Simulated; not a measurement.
# Si5Te: what a guessed cell relaxes into, part 4 of 4

Where does this trial cell of Si5Te go when cell and atoms are let free, and does the end survive a random kick?

DFT PBE, scalar-relativistic, plane waves, PAW.

**6. Random kick, then relaxation**

Atoms are moved at random (σ = 0.05 Å a coordinate) and the cell is strained at random (σ = 1.5 % a component).

input.yaml

```yaml
crystal:
  lattice:
    - [-0.0181998863, -3.2831775917, 0.0158875644]
    - [-6.6505164819, -0.0363997726, -0.033978724]
    - [-0.0515755666, 0.0482307775, -9.7689731439]
  atoms:
    - { symbol: Si, position: [0.4989797875, 0.7637870955, 0.632825765] }
    - { symbol: Si, position: [0.511007607, 0.2527153634, 0.6375978763] }
    - { symbol: Si, position: [0.4967626218, 0.7411634406, 0.3684114571] }
    - { symbol: Si, position: [0.5072409844, 0.2525773738, 0.358431222] }
    - { symbol: Si, position: [0.0116485513, 0.4977960592, 0.7424143443] }
    - { symbol: Si, position: [-0.0070865852, -0.001483083, 0.7524646039] }
    - { symbol: Si, position: [-0.0200987198, 0.4953927823, 0.2604082381] }
    - { symbol: Si, position: [0.0201002734, -0.0113923184, 0.2502263653] }
    - { symbol: Si, position: [0.9965118161, 0.5064932839, 0.5028085302] }
    - { symbol: Si, position: [1.0043719502, 0.9948204637, 0.4971408948] }
    - { symbol: Te, position: [0.4997381452, 0.751040595, 0.9973729711] }
    - { symbol: Te, position: [0.480823568, 0.2570889442, 0.9998977319] }
basis:
  ecutwfc: 420
kpoints:
  mp_grid: { grid: [6, 4, 2] }
hamiltonian:
  xc: pbe
scf:
  occupations: { method: gaussian, width: 0.2 }
  lower_state_search: "off"
output:
  forces: true
  stress: true
  eigenvalues: true
relax:
  adjacent_minimum: "off"
  f_tol: 0.025
  max_steps: 60
  cell: { stress_tol: 0.25 }
```

Launch:

```console
> dft run input.yaml --threads 1 --pin off --max-ram 2560MiB --backend cpu --events-out ev --progress --plain --runs-dir out
```

Output:

```text
Warning: RAYON_NUM_THREADS=1 ignored (pool sized by the plan → 1); use --threads N
Engine: dft, x86_64-unknown-linux-gnu
Pseudopotentials: kind: paw
Pseudopotential: Si, paw, valence charge 4, recommended cutoff 420 eV (normal), Si.paw
Pseudopotential: Te, paw, valence charge 16, recommended cutoff 420 eV (normal), Te.paw
Functional definition: PBE
  parameter kappa = 0.804
  parameter beta = 0.06672455060314922
  exchange = pbe_x(kappa = kappa, mu = beta*pi^2/3)
  correlation = pbe_c(beta = beta)
Crystal: 12 atoms, lattice volume = 213.286 Å³
Basis set: ecut = 420 eV, 4207 PW (Γ), exchange–correlation on 48×90×144 points (8 copies of the dense FFT grid, shifted against one another)
Bands: 48, of which v1, the nominal top of the filled ones, is band 36 counted from 1 (35 counted from 0)
Symmetry: 1 space group operations
Space group: P1 (ITA 1), of the structure as read, at distance tolerance 6.0e-5 Å
k-points: 28 of 48 (time reversal used)
Non-local potential: Si, projectors of the file, l = 0: 2, l = 1: 2, l = 2: 2
Non-local potential: Te, projectors of the file, l = 0: 2, l = 1: 2, l = 2: 2, l = 3: 2
PAW form: soft (Blöchl's): semilocal exchange-correlation on the pseudo side does not see the compensation charge
PAW one-centre angular grid: Si, 110 points (default); XC on 64 Gauss nodes
PAW one-centre angular grid: Te, 590 points (default); XC on 64 Gauss nodes
Initial density: superposition of atomic densities (neutral atoms: chi_scale 0, normalization atom), corrected by the library's trained network
Initial wavefunctions: pseudopotential atomic-orbital guess
Functional: x = pbe(κ = 0.804, μ = 0.2195149727645171), c = pbe(β = 0.06672455060314922)
SCF iter   1: F=—  HF=-20312.063084 eV  |F-HF|=—  |Δ(HF+E_count)|=         —  Δρ=2.77e-3  dr2=2.11e-2  ethr=1.77e-3  ⟨swp⟩=8.5  Hψ=6308  notcnv=0
preconditioner: auto → Kerker (q_TF=auto, 2.277 Å⁻¹)  [metal: Δε(μ)=0.038 eV  Ē_g=7.625 eV  σ=0.200 eV  W_gap=0.11  n_scr=46 (ndim 8)  ℏωp=18.3 eV  f_vac=0.000  D(μ)=6.06/eV (n_scr^D=44)]
SCF iter   2: F=—  HF=-20312.060550 eV  |F-HF|=—  |Δ(HF+E_count)|=   2.53e-3  Δρ=1.60e-3  dr2=9.78e-3  ethr=2.94e-5  ⟨swp⟩=2.4  Hψ=2453  notcnv=0  defer=1
SCF iter   3: F=—  HF=-20312.059413 eV  |F-HF|=—  |Δ(HF+E_count)|=   1.14e-3  Δρ=3.94e-4  dr2=7.48e-4  ethr=1.36e-5  ⟨swp⟩=2.3  Hψ=1776  notcnv=0  defer=1
SCF iter   4: F=—  HF=-20312.059258 eV  |F-HF|=—  |Δ(HF+E_count)|=   1.55e-4  Δρ=1.45e-4  dr2=1.08e-4  ethr=1.04e-6  ⟨swp⟩=2.3  Hψ=2107  notcnv=0  defer=1
SCF iter   5: F=—  HF=-20312.059244 eV  |F-HF|=—  |Δ(HF+E_count)|=   1.48e-5  Δρ=3.37e-5  dr2=1.43e-5  ethr=1.51e-7  ⟨swp⟩=2.7  Hψ=2129  notcnv=0  defer=1
SCF iter   6: F=—  HF=-20312.059245 eV  |F-HF|=—  |Δ(HF+E_count)|=   1.51e-6  Δρ=1.58e-5  dr2=3.52e-6  ethr=1.99e-8  ⟨swp⟩=1.0  Hψ=1241  notcnv=0  defer=1
SCF iter   7: F=—  HF=-20312.059245 eV  |F-HF|=—  |Δ(HF+E_count)|=   2.59e-7  Δρ=5.35e-6  dr2=4.70e-7  ethr=4.88e-9  ⟨swp⟩=1.0  Hψ=1240  notcnv=0  defer=1
SCF iter   8: F=-20312.059245 eV  HF=-20312.059245 eV  |F-HF|=2.58e-8  |Δ(HF+E_count)|=   3.39e-8  Δρ=1.40e-6  dr2=2.64e-8  ethr=1.39e-10  ⟨swp⟩=10.4  Hψ=5636  notcnv=0
SCF 1 converged in 8 iterations: F = -20312.059245 eV  dr2 = 2.64e-8
relax step   1: F+E_penalty+E_count = -20312.05924476 eV  Δ(F+E_penalty+E_count) = +0.000e0 eV  max|allowed force component| = 7.702e-1 eV/Å  Δτ_max = 0.0000 Å  P = +1.982 GPa  Ω = 213.286 Å³  (8 SCF iters, dr2 threshold 1.00e-7 eV, accepted)
Crystal: 12 atoms, lattice volume = 215.124 Å³
Basis set: ecut = 420 eV, 4221 PW (Γ), exchange–correlation on 48×90×144 points (8 copies of the dense FFT grid, shifted against one another)
Initial density: handed on by an earlier stage of this run
Initial wavefunctions: those handed on with the density
iter 1 solved again at ethr=4.48e-5 eV; its pass at ethr=3.10e-3 eV (dr2=3.22e-2 eV) is discarded
SCF iter   1: F=—  HF=-20312.250937 eV  |F-HF|=—  |Δ(HF+E_count)|=         —  Δρ=3.09e-3  dr2=3.26e-2  ethr=4.48e-5  ⟨swp⟩=1.9  Hψ=7184  notcnv=0
preconditioner: auto → Kerker (q_TF=auto, 2.273 Å⁻¹)  [metal: Δε(μ)=0.029 eV  Ē_g=7.575 eV  σ=0.200 eV  W_gap=0.08  n_scr=48 (ndim 8)  ℏωp=18.3 eV  f_vac=0.000  D(μ)=4.06/eV (n_scr^D=14)]
SCF iter   2: F=—  HF=-20312.246407 eV  |F-HF|=—  |Δ(HF+E_count)|=   4.53e-3  Δρ=1.86e-3  dr2=1.06e-2  ethr=4.48e-5  ⟨swp⟩=1.0  Hψ=1344  notcnv=0
SCF iter   3: F=—  HF=-20312.244569 eV  |F-HF|=—  |Δ(HF+E_count)|=   1.84e-3  Δρ=2.06e-4  dr2=9.71e-5  ethr=1.47e-5  ⟨swp⟩=2.1  Hψ=1808  notcnv=0
SCF iter   4: F=—  HF=-20312.244598 eV  |F-HF|=—  |Δ(HF+E_count)|=   2.91e-5  Δρ=6.22e-5  dr2=1.40e-5  ethr=1.35e-7  ⟨swp⟩=2.0  Hψ=2359  notcnv=0
SCF iter   5: F=-20312.244595 eV  HF=-20312.244595 eV  |F-HF|=2.83e-7  |Δ(HF+E_count)|=   2.55e-6  Δρ=1.65e-5  dr2=9.80e-7  ethr=1.67e-9  ⟨swp⟩=6.4  Hψ=6970  notcnv=0
SCF 2 converged in 5 iterations: F = -20312.244595 eV  dr2 = 9.80e-7
relax step   2: F+E_penalty+E_count = -20312.24459509 eV  Δ(F+E_penalty+E_count) = -1.854e-1 eV  max|allowed force component| = 3.442e-1 eV/Å  Δτ_max = 0.0377 Å  P = +0.758 GPa  Ω = 215.124 Å³  energy of the carried Pulay correction = -3.343e-4 eV  (5 SCF iters, dr2 threshold 1.20e-6 eV, accepted)
Crystal: 12 atoms, lattice volume = 216.719 Å³
Basis set: ecut = 420 eV, 4255 PW (Γ), exchange–correlation on 48×90×144 points (8 copies of the dense FFT grid, shifted against one another)
iter 1 solved again at ethr=4.03e-5 eV; its pass at ethr=3.10e-3 eV (dr2=2.90e-2 eV) is discarded
SCF iter   1: F=—  HF=-20312.294011 eV  |F-HF|=—  |Δ(HF+E_count)|=         —  Δρ=1.93e-3  dr2=2.86e-2  ethr=4.03e-5  ⟨swp⟩=1.1  Hψ=6799  notcnv=0
preconditioner: auto → Kerker (q_TF=auto, 2.271 Å⁻¹)  [metal: Δε(μ)=0.040 eV  Ē_g=7.545 eV  σ=0.200 eV  W_gap=0.11  n_scr=48 (ndim 8)  ℏωp=18.2 eV  f_vac=0.000  D(μ)=4.01/eV (n_scr^D=14)]
SCF iter   2: F=—  HF=-20312.290244 eV  |F-HF|=—  |Δ(HF+E_count)|=   3.77e-3  Δρ=1.11e-3  dr2=8.42e-3  ethr=3.97e-5  ⟨swp⟩=1.0  Hψ=1344  notcnv=0
SCF iter   3: F=—  HF=-20312.288707 eV  |F-HF|=—  |Δ(HF+E_count)|=   1.54e-3  Δρ=1.56e-4  dr2=9.46e-5  ethr=1.17e-5  ⟨swp⟩=2.1  Hψ=1741  notcnv=0
SCF iter   4: F=—  HF=-20312.288747 eV  |F-HF|=—  |Δ(HF+E_count)|=   4.01e-5  Δρ=4.81e-5  dr2=8.87e-6  ethr=1.31e-7  ⟨swp⟩=2.4  Hψ=2093  notcnv=0
SCF iter   5: F=—  HF=-20312.288746 eV  |F-HF|=—  |Δ(HF+E_count)|=   9.06e-7  Δρ=1.29e-5  dr2=1.67e-6  ethr=1.67e-9  ⟨swp⟩=8.7  Hψ=6322  notcnv=0
SCF iter   6: F=-20312.288745 eV  HF=-20312.288746 eV  |F-HF|=3.53e-8  |Δ(HF+E_count)|=   2.02e-7  Δρ=4.47e-6  dr2=9.45e-8  ethr=1.67e-9  ⟨swp⟩=4.0  Hψ=4054  notcnv=0
SCF 3 converged in 6 iterations: F = -20312.288745 eV  dr2 = 9.45e-8
relax step   3: F+E_penalty+E_count = -20312.28874548 eV  Δ(F+E_penalty+E_count) = -4.415e-2 eV  max|allowed force component| = 1.338e-1 eV/Å  Δτ_max = 0.0349 Å  P = +0.035 GPa  Ω = 216.719 Å³  energy of the carried Pulay correction = -6.221e-4 eV  (6 SCF iters, dr2 threshold 1.20e-6 eV, accepted)
[... 11 lines left out ...]
relax step   4: F+E_penalty+E_count = -20312.32414103 eV  Δ(F+E_penalty+E_count) = -3.540e-2 eV  max|allowed force component| = 8.036e-2 eV/Å  Δτ_max = 0.1730 Å  P = -0.007 GPa  Ω = 217.562 Å³  energy of the carried Pulay correction = -7.734e-4 eV  (6 SCF iters, dr2 threshold 1.12e-6 eV, accepted)
Crystal: 12 atoms, lattice volume = 217.447 Å³
iter 1 solved again at ethr=4.81e-5 eV; its pass at ethr=3.10e-3 eV (dr2=3.46e-2 eV) is discarded
SCF iter   1: F=—  HF=-20312.362660 eV  |F-HF|=—  |Δ(HF+E_count)|=         —  Δρ=3.14e-3  dr2=3.09e-2  ethr=4.81e-5  ⟨swp⟩=1.6  Hψ=6722  notcnv=0
preconditioner: auto → Kerker (q_TF=auto, 2.269 Å⁻¹)  [metal: Δε(μ)=0.035 eV  Ē_g=7.570 eV  σ=0.200 eV  W_gap=0.10  n_scr=48 (ndim 8)  ℏωp=18.2 eV  f_vac=0.000  D(μ)=3.57/eV (n_scr^D=14)]
SCF iter   2: F=—  HF=-20312.361327 eV  |F-HF|=—  |Δ(HF+E_count)|=   1.33e-3  Δρ=1.94e-3  dr2=1.05e-2  ethr=4.30e-5  ⟨swp⟩=1.0  Hψ=1344  notcnv=0
SCF iter   3: F=—  HF=-20312.361091 eV  |F-HF|=—  |Δ(HF+E_count)|=   2.36e-4  Δρ=2.12e-4  dr2=1.12e-4  ethr=1.46e-5  ⟨swp⟩=2.2  Hψ=2345  notcnv=0
SCF iter   4: F=—  HF=-20312.361169 eV  |F-HF|=—  |Δ(HF+E_count)|=   7.80e-5  Δρ=6.25e-5  dr2=1.50e-5  ethr=1.56e-7  ⟨swp⟩=2.9  Hψ=2352  notcnv=0
SCF iter   5: F=—  HF=-20312.361169 eV  |F-HF|=—  |Δ(HF+E_count)|=   1.90e-7  Δρ=1.90e-5  dr2=2.28e-6  ethr=2.08e-8  ⟨swp⟩=2.0  Hψ=2311  notcnv=0
SCF iter   6: F=-20312.361169 eV  HF=-20312.361169 eV  |F-HF|=3.88e-8  |Δ(HF+E_count)|=   2.74e-8  Δρ=4.78e-6  dr2=9.16e-8  ethr=6.37e-10  ⟨swp⟩=7.0  Hψ=5631  notcnv=0
SCF 5 converged in 6 iterations: F = -20312.361169 eV  dr2 = 9.16e-8
relax step   5: F+E_penalty+E_count = -20312.36116924 eV  Δ(F+E_penalty+E_count) = -3.703e-2 eV  max|allowed force component| = 1.331e-1 eV/Å  Δτ_max = 0.1951 Å  P = +0.273 GPa  Ω = 217.447 Å³  energy of the carried Pulay correction = -7.528e-4 eV  (6 SCF iters, dr2 threshold 4.58e-7 eV, accepted)
Crystal: 12 atoms, lattice volume = 217.996 Å³
Basis set: ecut = 420 eV, 4277 PW (Γ), exchange–correlation on 48×90×144 points (8 copies of the dense FFT grid, shifted against one another)
iter 1 solved again at ethr=2.72e-5 eV; its pass at ethr=3.10e-3 eV (dr2=1.96e-2 eV) is discarded
SCF iter   1: F=—  HF=-20312.403205 eV  |F-HF|=—  |Δ(HF+E_count)|=         —  Δρ=3.10e-3  dr2=2.04e-2  ethr=2.72e-5  ⟨swp⟩=2.1  Hψ=7004  notcnv=0
preconditioner: auto → Kerker (q_TF=auto, 2.268 Å⁻¹)  [metal: Δε(μ)=0.022 eV  Ē_g=7.577 eV  σ=0.200 eV  W_gap=0.06  n_scr=48 (ndim 8)  ℏωp=18.1 eV  f_vac=0.000  D(μ)=4.17/eV (n_scr^D=14)]
SCF iter   2: F=—  HF=-20312.402311 eV  |F-HF|=—  |Δ(HF+E_count)|=   8.94e-4  Δρ=1.91e-3  dr2=7.13e-3  ethr=2.72e-5  ⟨swp⟩=1.0  Hψ=1344  notcnv=0
SCF iter   3: F=—  HF=-20312.402326 eV  |F-HF|=—  |Δ(HF+E_count)|=   1.58e-5  Δρ=1.88e-4  dr2=8.48e-5  ethr=9.90e-6  ⟨swp⟩=2.4  Hψ=2155  notcnv=0
SCF iter   4: F=—  HF=-20312.402391 eV  |F-HF|=—  |Δ(HF+E_count)|=   6.43e-5  Δρ=4.87e-5  dr2=8.10e-6  ethr=1.18e-7  ⟨swp⟩=2.4  Hψ=2108  notcnv=0
```

Wall time 6.6 min (1 thread of AMD EPYC (Zen 3), shared host).

The run hit its time limit, so its numbers aren't used.

**7. Results**

What follows sums up all 4 parts. Changes of volume or cell count from the first structure of part 1.

| quantity | value |
| --- | --- |
| symmetry at the end (tolerance 0.05 Å) | space group P4/mmm (No. 123) |
| conventional cell | a = 3.295 Å, b = 3.295 Å, c = 10.001 Å, α = 90.00°, β = 90.00°, γ = 90.00° |
| volume | 18.09 Å³/atom |
| energy over the elements | +0.47 eV/atom |
| gap on the mesh | none (metal) |

In words: The space group P4/mmm (No. 123) is kept, and the volume per atom shrinks by 7.5 % from the first guess. With a positive formation energy it can't be a ground state. No finished test with a distortion of lower symmetry is shown, so the end may be a saddle point. Spin-orbit coupling is left out for Te.
